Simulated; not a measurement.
# BaBr3: one candidate of a structure search, part 3 of 3

The task: take a trial cell of BaBr3 to zero force and stress.

DFT PBE, scalar-relativistic, plane waves, PAW.

**4. Full relaxation**

The end of the coarse run is made exact in the group found at a tolerance of 0.06 Å and reduced to its primitive cell.

Contents of input.yaml:

```yaml
crystal:
  lattice:
    - [-3.354237698, 3.354237698, 3.354237698]
    - [3.354237698, -3.354237698, 3.354237698]
    - [3.354237698, 3.354237698, -3.354237698]
  atoms:
    - { symbol: Ba, position: [0.0, 0.0, 0.0] }
    - { symbol: Br, position: [0.0, 0.5, 0.5] }
    - { symbol: Br, position: [0.5, 0.0, 0.5] }
    - { symbol: Br, position: [0.5, 0.5, 0.0] }
basis:
  ecutwfc: 420
kpoints:
  mp_grid: { grid: [10, 10, 10] }
hamiltonian:
  xc: pbe
scf:
  occupations: { method: gaussian, width: 0.1 }
output:
  forces: true
  stress: true
  eigenvalues: true
relax:
  adjacent_minimum: "off"
  f_tol: 0.01
  max_steps: 80
  cell: { stress_tol: 0.05 }
```

On the command line:

```console
$ dft run input.yaml --threads 1 --pin off --max-ram 2048MiB --backend cpu --events-out ev --progress --plain --runs-dir out
```

The log of the run, cut to the lines that bear on the results:

```text
Warning: RAYON_NUM_THREADS=1 ignored (pool sized by the plan → 1); use --threads N
[...]
Pseudopotentials: kind: paw
Pseudopotential: Ba, paw, valence charge 10, recommended cutoff 420 eV (normal), Ba.paw
Pseudopotential: Br, paw, valence charge 7, recommended cutoff 420 eV (normal), Br.paw
Functional definition: PBE
[...]
Crystal: 4 atoms, lattice volume = 150.953 Å³
[...]
  cell:  # Å, volume = 150.9529 Å³
    - [-3.354237698, 3.354237698, 3.354237698]
    - [3.354237698, -3.354237698, 3.354237698]
    - [3.354237698, 3.354237698, -3.354237698]
  atoms:
    - { symbol: Ba, position: [0.0, 0.0, 0.0] }
    - { symbol: Br, position: [0.0, 0.49999999999999994, 0.49999999999999994] }
    - { symbol: Br, position: [0.49999999999999994, 0.0, 0.49999999999999994] }
    - { symbol: Br, position: [0.49999999999999994, 0.49999999999999994, 0.0] }
```

Run time: 14 s. Hardware: 1 thread of Arm Neoverse V2, shared host; peak memory 0.45 GiB.

Relaxation path:

```csv
step,E - E(step 1) (eV/cell),largest force component (eV/Å),pressure (GPa),volume (Å³)
1,0.0000,0.0000,0.03,150.95
2,0.0000,0.0000,0.03,150.95
```

Step 1 is the start. Step 2 repeats the geometry before it on a plane-wave basis chosen anew for that cell, so its energy need not be comparable with the rows above.

Lengths and angles in the start's conventional setting:

|  | before | after | change |
| --- | --- | --- | --- |
| a (Å) | 6.708 | 6.708 | 0.0 % |
| b (Å) | 6.708 | 6.708 | 0.0 % |
| c (Å) | 6.708 | 6.708 | 0.0 % |
| volume (Å³/atom) | 37.74 | 37.74 | 0.0 % |
| shortest distance (Å) | 3.354 | 3.354 | 0.0 % |
| space group (0.01 Å) | Im-3m | Im-3m | same |

The run keeps the 48 symmetry operations of the start, so it could not have lowered the symmetry.

**5. Changed: mp_grid.shift [0.5, 0.5, 0.5], dispersion d3bjatm, mixing.algorithm anderson, mixing.beta 0.5**

Edit input.yaml of step 4 so:

```diff
@@ -13,15 +13,12 @@
 kpoints:
-  mp_grid: { grid: [10, 10, 10] }
+  mp_grid: { grid: [10, 10, 10], shift: [0.5, 0.5, 0.5] }
 hamiltonian:
   xc: pbe
+  dispersion: d3bjatm
 scf:
   occupations: { method: gaussian, width: 0.1 }
+  mixing: { algorithm: anderson, beta: 0.5 }
 output:
   forces: true
+  eigenvalues: true
   stress: true
-  eigenvalues: true
-relax:
-  adjacent_minimum: "off"
-  f_tol: 0.01
-  max_steps: 80
-  cell: { stress_tol: 0.05 }
```

On the command line:

```console
$ dft run input.yaml --threads 1 --pin off --max-ram 2048MiB --backend cpu --events-out ev --progress --plain --runs-dir out
```

The log of the run, cut to the lines that bear on the results:

```text
Warning: RAYON_NUM_THREADS=1 ignored (pool sized by the plan → 1); use --threads N
[...]
[... 4 set-up lines as earlier in the session ...]
[...]
Crystal: 4 atoms, lattice volume = 150.953 Å³
[...]
  atom   4  Br     0.00000000     0.00000000     0.00000000
[...]
--- Stress (GPa, compression-positive) ---
       -0.906346      -0.000000       0.000000
        0.000000      -0.906346       0.000000
        0.000000       0.000000      -0.906346
  P = ⅓ Tr σ = -0.9063 GPa (-9.063 kbar)
--- Band table (eV; the first three rows and the last of 44) ---
  k-point 0: bands = ["-23.9282", "-10.6847", "-9.9640", "-9.9640", "-9.0661", "-9.0557", "-9.0557", "0.6335", "0.6335", "0.6599", "1.5154", "1.5673", "1.5673", "3.5894", "3.6390", "3.6390", "6.7679", "6.7679", "6.7810", "7.2462"]
[...]
```

It took 5.9 s on 1 thread of Arm Neoverse V2, shared host; peak memory 0.41 GiB.

| run | ending | energy change | pressure (GPa) | gap (eV) | force (eV/Å) | cycles | time |
| --- | --- | --- | --- | --- | --- | --- | --- |
| step 4 | converged | 0 | 0.0 | 0.00 | 0.00 | - | 14 s |
| variant | converged | -220.4 meV/atom (offset of the dispersion model) | -0.9 | 0.00 | 0.00 | 6 | 5.9 s |


**6. Summary of results**

This closing draws on all 3 parts. Changes of volume or cell count from the first structure of part 1.

| quantity | value |
| --- | --- |
| symmetry at the end (tolerance 0.05 Å) | space group Im-3m (No. 229) |
| conventional cell | a = 6.708 Å, b = 6.708 Å, c = 6.708 Å, α = 90.00°, β = 90.00°, γ = 90.00° |
| volume | 37.74 Å³/atom |
| energy over the elements | -1.36 eV/atom |
| gap on the mesh | none (metal) |

What this shows: The space group Im-3m (No. 229) is kept, and the volume per atom shrinks by 48.7 % from the first guess. It lies below the elements, which doesn't yet make it stable: competing phases were not computed in this session. No finished test with a distortion of lower symmetry is shown, so the end may be a saddle point. The final runs have no spin polarisation, so no magnetic state was tried and one may lie lower.
